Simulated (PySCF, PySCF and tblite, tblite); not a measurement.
# C7H14O2: conformers and averaged spectra

Aim: find the conformers of C7H14O2 (`CC(C)C1COCOC1`), weigh them, and average their properties.

Programs: PySCF 2.14.0 with density-fitted response routines of our own, and tblite 0.8.0. All values are computed, except where a source is named. Atoms count from 0 throughout.

### 1 The starting structure

23 atoms, charge 0, multiplicity 1; geometry from: MMFF94s geometry.

Bonds of the start (Å): C0–C1 1.53, C0–H10 1.09, C0–H11 1.11, C0–H9 1.10, C1–C2 1.52, C1–C3 1.55, C1–H12 1.10, C2–H13 1.10, C2–H14 1.09, C2–H15 1.09, C3–C4 1.52, C3–C8 1.55, C3–H16 1.10, C4–H17 1.09, C4–H18 1.10, C4–O5 1.42, C6–H19 1.10, C6–H20 1.09, C6–O7 1.42, C8–H21 1.10, C8–H22 1.09, O5–C6 1.42, O7–C8 1.42.

### 2 GFN2-xTB relaxation, conformer 1

The job: settings as JSON, then the geometry in Å.

```
{"job": {"xc": "GFN2-xTB", "basis": "xTB", "kind": "relax"}, "charge": 0, "multiplicity": 1}
C     -2.293000    -0.475700     0.562700
C     -1.221000     0.361900    -0.141900
C     -1.623400     0.582300    -1.586800
C      0.182800    -0.295300    -0.030500
C      1.279700     0.516100    -0.705300
O      2.552900    -0.087000    -0.536500
C      2.863400    -0.231500     0.839900
O      1.934800    -1.077800     1.496800
C      0.619700    -0.539700     1.433200
H     -2.144600    -0.518400     1.649200
H     -2.329200    -1.498600     0.174300
H     -3.295200    -0.032600     0.411100
H     -1.187000     1.339400     0.370600
H     -2.648400     0.981000    -1.650400
H     -1.603200    -0.338800    -2.160200
H     -0.985400     1.316300    -2.070600
H      0.163300    -1.283300    -0.508900
H      1.310800     1.541100    -0.333400
H      1.108800     0.572400    -1.785800
H      2.920300     0.743900     1.346400
H      3.845900    -0.694200     0.925300
H      0.581700     0.395000     2.016200
H     -0.038600    -1.249500     1.936600
```

The run is started by

```bash
$ OMP_NUM_THREADS=1 python ens_run.py task.json out
```

The driver reads the study from task.json and runs its stages one after another.

The log of the run:

```text
step      E/eV     max force
  0    -823.66853    0.878
  1    -823.71409    0.314
  2    -823.72619    0.285
  3    -823.73804    0.212
  4    -823.74708    0.208
  5    -823.75251    0.155
  6    -823.75455    0.081
  7    -823.75560    0.070
  8    -823.75666    0.087
  9    -823.75779    0.085
 10    -823.75870    0.058
 11    -823.75934    0.053
 12    -823.75982    0.043
 13    -823.76015    0.043
 14    -823.76032    0.033
 15    -823.76032    0.033
 16    -823.76038    0.025
 17    -823.76049    0.013
 18    -823.76052    0.013
 19    -823.76057    0.013
 20    -823.76059    0.009
 21    -823.76061    0.009
 22    -823.76062    0.008
 23    -823.76063    0.008
 24    -823.76064    0.009
 25    -823.76066    0.008
 26    -823.76067    0.009
 27    -823.76068    0.006
 28    -823.76069    0.005
 29    -823.76069    0.004
 30    -823.76070    0.004
 31    -823.76070    0.003
```

Gain 0.092 eV; displacement 0.03 Å root mean square.

GFN2-xTB relaxation, conformer 2:

The job: settings as JSON, then the geometry in Å.

```
{"job": {"xc": "GFN2-xTB", "basis": "xTB", "kind": "relax"}, "charge": 0, "multiplicity": 1}
C     -2.263800     0.981400    -0.172300
C     -1.365900    -0.243000    -0.166700
C     -1.445200    -0.939600     1.210600
C      0.079900     0.119700    -0.597300
C      0.828700     1.039600     0.377600
O      2.126700     1.323000    -0.142200
C      2.873300     0.130500    -0.342400
O      2.251500    -0.728300    -1.275700
C      0.957200    -1.128200    -0.825300
H     -3.318700     0.691800     0.004500
H     -2.229400     1.491500    -1.141500
H     -2.001400     1.699700     0.609000
H     -1.766000    -0.946100    -0.893100
H     -1.108800    -0.284000     2.013900
H     -0.867700    -1.847700     1.237200
H     -2.495100    -1.210600     1.436800
H      0.028800     0.639700    -1.551200
H      0.929700     0.603400     1.372000
H      0.309900     2.001600     0.479300
H      3.040600    -0.390000     0.620300
H      3.849100     0.409900    -0.734500
H      1.066500    -1.731600     0.078200
H      0.515300    -1.753400    -1.587100
```

The log of the run:

```text
step      E/eV     max force
  0    -823.65089    0.840
  1    -823.70041    0.317
  2    -823.71072    0.285
  3    -823.72342    0.204
  4    -823.73122    0.225
  5    -823.73596    0.156
  6    -823.73729    0.067
  7    -823.73782    0.055
  8    -823.73825    0.047
  9    -823.73872    0.054
 10    -823.73913    0.043
 11    -823.73946    0.044
 12    -823.73972    0.037
 13    -823.73972    0.037
 14    -823.73983    0.031
 15    -823.74001    0.021
 16    -823.74007    0.021
 17    -823.74020    0.021
 18    -823.74026    0.020
 19    -823.74033    0.020
 20    -823.74039    0.021
 21    -823.74046    0.020
 22    -823.74051    0.020
 23    -823.74057    0.021
 24    -823.74063    0.023
 25    -823.74070    0.020
 26    -823.74075    0.014
 27    -823.74079    0.011
 28    -823.74081    0.011
 29    -823.74084    0.013
 30    -823.74086    0.015
 31    -823.74090    0.014
 32    -823.74094    0.018
 33    -823.74100    0.024
 34    -823.74107    0.019
 35    -823.74113    0.016
 36    -823.74118    0.013
 37    -823.74122    0.017
 38    -823.74126    0.016
 39    -823.74129    0.011
 40    -823.74132    0.011
 41    -823.74136    0.019
 42    -823.74142    0.029
 43    -823.74151    0.029
 44    -823.74160    0.017
 45    -823.74168    0.021
 46    -823.74175    0.021
 47    -823.74182    0.028
 48    -823.74188    0.021
 49    -823.74191    0.011
 50    -823.74193    0.010
 51    -823.74194    0.010
 52    -823.74196    0.011
 53    -823.74198    0.010
 54    -823.74201    0.013
 55    -823.74205    0.014
 56    -823.74210    0.019
 57    -823.74215    0.015
 58    -823.74219    0.013
 59    -823.74222    0.011
 60    -823.74225    0.014
 61    -823.74228    0.015
 62    -823.74231    0.011
 63    -823.74233    0.011
 64    -823.74236    0.012
 65    -823.74240    0.018
 66    -823.74245    0.018
 67    -823.74251    0.018
 68    -823.74256    0.021
 69    -823.74263    0.027
 70    -823.74271    0.027
 71    -823.74279    0.021
 72    -823.74285    0.017
 73    -823.74289    0.013
 74    -823.74293    0.016
 75    -823.74297    0.015
 76    -823.74300    0.015
 77    -823.74303    0.015
 78    -823.74307    0.012
 79    -823.74310    0.015
 80    -823.74314    0.014
 81    -823.74316    0.012
 82    -823.74318    0.009
 83    -823.74320    0.011
 84    -823.74323    0.015
 85    -823.74327    0.016
 86    -823.74330    0.013
 87    -823.74332    0.012
 88    -823.74335    0.010
 89    -823.74336    0.007
 90    -823.74337    0.008
 91    -823.74339    0.008
 92    -823.74340    0.008
 93    -823.74341    0.005
 94    -823.74341    0.005
 95    -823.74342    0.004
 96    -823.74342    0.006
 97    -823.74343    0.004
 98    -823.74343    0.004
```

Gain 0.093 eV; displacement 0.10 Å root mean square.

### 3 GFN2-xTB relaxation, conformer 3

The job: settings as JSON, then the geometry in Å.

```
{"job": {"xc": "GFN2-xTB", "basis": "xTB", "kind": "relax"}, "charge": 0, "multiplicity": 1}
C     -1.844500    -1.430600     0.169600
C     -0.936900    -0.241200     0.512700
C     -1.806100     0.937400     0.973300
C     -0.055100     0.137800    -0.692300
C      0.787500     1.398900    -0.440100
O      1.730700     1.176600     0.592000
C      2.580600     0.118900     0.271300
O      1.911800    -1.084100     0.047800
C      0.973800    -0.961800    -1.005600
H     -2.494800    -1.646200     1.016400
H     -1.268700    -2.336800    -0.047000
H     -2.473500    -1.198100    -0.699100
H     -0.269200    -0.530300     1.336300
H     -1.205100     1.721200     1.446400
H     -2.529600     0.585800     1.708000
H     -2.355900     1.369200     0.127400
H     -0.687300     0.303500    -1.571100
H      0.186600     2.251600    -0.127100
H      1.318200     1.665900    -1.370000
H      3.239700    -0.035400     1.129000
H      3.179100     0.383600    -0.628700
H      0.518100    -1.945400    -1.116000
H      1.501000    -0.710100    -1.941200
```

The log of the run:

```text
step      E/eV     max force
  0    -823.71329    0.309
  1    -823.71776    0.148
  2    -823.72010    0.109
  3    -823.72053    0.049
  4    -823.72074    0.032
  5    -823.72085    0.027
  6    -823.72097    0.027
  7    -823.72103    0.020
  8    -823.72106    0.011
  9    -823.72108    0.008
 10    -823.72109    0.009
 11    -823.72110    0.010
 12    -823.72111    0.011
 13    -823.72112    0.009
 14    -823.72114    0.010
 15    -823.72116    0.012
 16    -823.72117    0.012
 17    -823.72119    0.011
 18    -823.72120    0.006
 19    -823.72121    0.007
 20    -823.72122    0.007
 21    -823.72123    0.008
 22    -823.72124    0.010
 23    -823.72126    0.012
 24    -823.72128    0.011
 25    -823.72130    0.010
 26    -823.72133    0.014
 27    -823.72135    0.015
 28    -823.72137    0.013
 29    -823.72140    0.010
 30    -823.72142    0.007
 31    -823.72143    0.006
 32    -823.72143    0.005
 33    -823.72144    0.007
 34    -823.72145    0.007
 35    -823.72145    0.006
 36    -823.72146    0.007
 37    -823.72147    0.007
 38    -823.72148    0.008
 39    -823.72149    0.010
 40    -823.72151    0.010
 41    -823.72153    0.011
 42    -823.72156    0.012
 43    -823.72159    0.011
 44    -823.72161    0.008
 45    -823.72163    0.009
 46    -823.72164    0.010
 47    -823.72167    0.012
 48    -823.72170    0.013
 49    -823.72176    0.020
 50    -823.72185    0.032
 51    -823.72202    0.044
 52    -823.72229    0.049
 53    -823.72263    0.042
 54    -823.72297    0.034
 55    -823.72319    0.034
 56    -823.72319    0.059
 57    -823.72347    0.030
 58    -823.72361    0.022
 59    -823.72381    0.016
 60    -823.72386    0.017
 61    -823.72393    0.015
 62    -823.72399    0.013
 63    -823.72403    0.013
 64    -823.72406    0.013
 65    -823.72409    0.013
 66    -823.72414    0.013
 67    -823.72418    0.011
 68    -823.72421    0.011
 69    -823.72423    0.009
 70    -823.72425    0.008
 71    -823.72426    0.007
 72    -823.72427    0.005
 73    -823.72427    0.005
 74    -823.72428    0.005
 75    -823.72428    0.005
 76    -823.72428    0.004
```

The energy fell by 0.011 eV, and the atoms moved 0.15 Å (root mean square).

GFN2-xTB relaxation, conformer 4:

The job: settings as JSON, then the geometry in Å.

```
{"job": {"xc": "GFN2-xTB", "basis": "xTB", "kind": "relax"}, "charge": 0, "multiplicity": 1}
C     -2.369100     0.642500     0.064800
C     -1.238000    -0.287100    -0.352800
C     -1.016400    -1.342600     0.755800
C      0.032600     0.523300    -0.768000
C      0.719900     1.264900     0.392600
O      1.471100     0.391300     1.211700
C      2.437600    -0.324200     0.451500
O      1.829500    -1.140400    -0.525900
C      1.085400    -0.365600    -1.454500
H     -2.564700     1.399800    -0.701000
H     -2.170500     1.158500     1.006300
H     -3.310500     0.076900     0.200800
H     -1.583900    -0.827000    -1.227400
H     -0.276400    -2.085400     0.461400
H     -1.962600    -1.872800     0.942500
H     -0.722800    -0.883200     1.711700
H     -0.305000     1.262600    -1.490400
H     -0.001500     1.788200     1.015500
H      1.397300     2.033700    -0.012500
H      2.987600    -0.980600     1.146900
H      3.160100     0.362200     0.002000
H      0.607300    -1.038000    -2.172700
H      1.788000     0.269800    -2.010800
```

The log of the run:

```text
step      E/eV     max force
  0    -823.61283    1.078
  1    -823.66250    0.330
  2    -823.67741    0.289
  3    -823.69125    0.245
  4    -823.70213    0.263
  5    -823.70876    0.192
  6    -823.71168    0.089
  7    -823.71320    0.095
  8    -823.71441    0.103
  9    -823.71555    0.099
 10    -823.71648    0.077
 11    -823.71725    0.058
 12    -823.71798    0.060
 13    -823.71870    0.063
 14    -823.71932    0.053
 15    -823.71981    0.052
 16    -823.72025    0.042
 17    -823.72065    0.042
 18    -823.72094    0.040
 19    -823.72114    0.028
 20    -823.72114    0.028
 21    -823.72122    0.026
 22    -823.72142    0.020
 23    -823.72147    0.021
 24    -823.72163    0.024
 25    -823.72172    0.027
 26    -823.72181    0.023
 27    -823.72186    0.017
 28    -823.72191    0.011
 29    -823.72194    0.014
 30    -823.72196    0.013
 31    -823.72198    0.010
 32    -823.72200    0.012
 33    -823.72203    0.012
 34    -823.72205    0.009
 35    -823.72208    0.010
 36    -823.72209    0.009
 37    -823.72211    0.009
 38    -823.72212    0.007
 39    -823.72213    0.007
 40    -823.72214    0.005
 41    -823.72214    0.004
 42    -823.72215    0.003
```

Gain 0.109 eV; displacement 0.05 Å root mean square.

### 4 Shieldings, conformer 1: mPW1PW91/pcSseg-1

The job: settings as JSON, then the geometry in Å.

```
{"job": {"xc": "mPW1PW91", "basis": "pcSseg-1", "kind": "nmr", "pop": true}, "charge": 0, "multiplicity": 1}
C     -2.285918    -0.475127     0.569796
C     -1.211795     0.362028    -0.125714
C     -1.615917     0.588179    -1.583106
C      0.165526    -0.312096    -0.029764
C      1.270116     0.516483    -0.704089
O      2.542807    -0.072934    -0.518053
C      2.833931    -0.236954     0.833634
O      1.920743    -1.057769     1.490225
C      0.610542    -0.527778     1.425164
H     -2.116620    -0.530418     1.641086
H     -2.298692    -1.484883     0.166549
H     -3.265238    -0.030663     0.408304
H     -1.153775     1.336543     0.373623
H     -2.630839     0.976052    -1.630793
H     -1.581948    -0.348249    -2.134835
H     -0.961353     1.303921    -2.071688
H      0.130725    -1.290317    -0.520464
H      1.270781     1.537151    -0.286377
H      1.136661     0.568365    -1.784410
H      2.871144     0.756698     1.332492
H      3.808051    -0.726241     0.895453
H      0.572703     0.431974     1.967072
H     -0.016387    -1.256980     1.937821
```

The log of the run:

```text
coarse grid: 18456 points
cycle   1  E = -425.2585021628  dE =  1.186e+00  |g| = 7.865e-01  |ddm| = 4.095e+00
cycle   2  E = -425.1753939100  dE =  8.311e-02  |g| = 1.054e+00  |ddm| = 1.437e+00
cycle   3  E = -425.3757889610  dE = -2.004e-01  |g| = 9.295e-02  |ddm| = 8.917e-01
cycle   4  E = -425.3771780315  dE = -1.389e-03  |g| = 3.921e-02  |ddm| = 1.000e-01
cycle   5  E = -425.3775440116  dE = -3.660e-04  |g| = 7.597e-03  |ddm| = 4.514e-02
cycle   6  E = -425.3775563961  dE = -1.238e-05  |g| = 2.071e-03  |ddm| = 8.980e-03
cycle   7  E = -425.3775573458  dE = -9.497e-07  |g| = 3.584e-04  |ddm| = 1.801e-03
final grid: 176080 points
cycle   8  E = -425.4598888088  dE = -9.282e-05  |g| = 1.076e-02  |ddm| = 4.947e-02
cycle   9  E = -425.4598707622  dE =  1.805e-05  |g| = 1.473e-02  |ddm| = 1.822e-02
cycle  10  E = -425.4599121555  dE = -4.139e-05  |g| = 1.234e-03  |ddm| = 1.105e-02
cycle  11  E = -425.4599124700  dE = -3.145e-07  |g| = 2.815e-04  |ddm| = 1.445e-03
cycle  12  E = -425.4599124870  dE = -1.697e-08  |g| = 4.770e-05  |ddm| = 2.766e-04
cycle  13  E = -425.4599124875  dE = -4.959e-10  |g| = 1.021e-05  |ddm| = 6.283e-05
converged SCF energy = -425.4599124875

GIAO shielding tensors (ppm)
atom      isotropic    diamagn.    paramagn.     s11        s22        s33       span
  0 C      163.863     247.982     -84.119    150.037    156.223    185.328     35.292
  1 C      155.171     247.548     -92.377    149.601    152.301    163.611     14.011
  2 C      163.875     248.116     -84.241    150.122    156.231    185.272     35.150
  3 C      141.643     253.573    -111.930    120.821    137.957    166.152     45.331
  4 C      111.567     247.435    -135.868     84.240    101.263    149.197     64.956
  5 O      259.161     396.418    -137.257    180.904    274.044    322.536    141.632
  6 C       88.925     242.076    -153.151     67.759     90.104    108.913     41.155
  7 O      259.147     396.281    -137.134    180.861    274.037    322.543    141.682
  8 C      111.554     247.519    -135.966     84.209    101.284    149.168     64.959
  9 H       30.613      31.255      -0.642     24.960     30.064     36.813     11.853
 10 H       31.150      31.275      -0.125     27.675     29.159     36.615      8.940
 11 H       30.944      30.120       0.825     26.509     28.489     37.835     11.326
 12 H       30.907      34.097      -3.191     28.159     29.422     35.139      6.980
 13 H       30.944      30.239       0.705     26.508     28.491     37.833     11.324
 14 H       31.149      31.386      -0.237     27.675     29.158     36.613      8.938
 15 H       30.614      31.393      -0.779     24.962     30.069     36.812     11.850
 16 H       30.407      35.343      -4.936     27.886     30.296     33.038      5.152
 17 H       28.579      32.491      -3.912     23.771     30.219     31.746      7.975
 18 H       27.381      31.835      -4.454     21.676     29.459     31.009      9.332
 19 H       27.107      28.872      -1.765     22.229     26.721     32.372     10.143
 20 H       26.557      26.672      -0.115     22.134     25.460     32.077      9.943
 21 H       28.580      32.407      -3.828     23.775     30.218     31.745      7.970
 22 H       27.379      31.743      -4.364     21.677     29.457     31.004      9.327
```

Wall time 32 s (1 thread of Intel Xeon 6975P-C, shared host); peak memory 1 GiB.

Key values: HOMO -7.52 eV, LUMO 1.42 eV; dipole 2.21 D.

### 5 Single-point energy, conformer 1: B3LYP/def2-SVP

Changed since step 4:

```diff
@@ -1,2 +1,2 @@
-{"job": {"xc": "mPW1PW91", "basis": "pcSseg-1", "kind": "nmr", "pop": true}, "charge": 0, "multiplicity": 1}
+{"job": {"xc": "B3LYP", "basis": "def2-SVP", "kind": "sp"}, "charge": 0, "multiplicity": 1}
 C     -2.285918    -0.475127     0.569796
```

The log of the run:

```text
coarse grid: 18456 points
cycle   1  E = -425.0573242247  dE =  1.069e+00  |g| = 8.290e-01  |ddm| = 4.839e+00
cycle   2  E = -424.9271124740  dE =  1.302e-01  |g| = 1.180e+00  |ddm| = 2.112e+00
cycle   3  E = -425.1949817604  dE = -2.679e-01  |g| = 1.033e-01  |ddm| = 1.323e+00
cycle   4  E = -425.1967968119  dE = -1.815e-03  |g| = 4.565e-02  |ddm| = 1.511e-01
cycle   5  E = -425.1973122450  dE = -5.154e-04  |g| = 8.503e-03  |ddm| = 6.535e-02
cycle   6  E = -425.1973282789  dE = -1.603e-05  |g| = 2.450e-03  |ddm| = 1.308e-02
cycle   7  E = -425.1973296706  dE = -1.392e-06  |g| = 3.942e-04  |ddm| = 2.686e-03
final grid: 176080 points
cycle   8  E = -425.2922027648  dE = -8.601e-05  |g| = 7.472e-03  |ddm| = 6.598e-02
cycle   9  E = -425.2921944832  dE =  8.282e-06  |g| = 9.755e-03  |ddm| = 1.761e-02
cycle  10  E = -425.2922165831  dE = -2.210e-05  |g| = 1.086e-03  |ddm| = 1.038e-02
cycle  11  E = -425.2922168189  dE = -2.358e-07  |g| = 2.661e-04  |ddm| = 1.641e-03
cycle  12  E = -425.2922168329  dE = -1.400e-08  |g| = 4.113e-05  |ddm| = 2.929e-04
cycle  13  E = -425.2922168332  dE = -3.492e-10  |g| = 1.637e-05  |ddm| = 7.503e-05
converged SCF energy = -425.2922168332
```

Wall time 11 s (1 thread of Intel Xeon 6975P-C, shared host); peak memory 0.8 GiB.

In short: HOMO -7.10 eV, LUMO 1.35 eV; dipole 2.07 D.

[end of part 1 of 3]
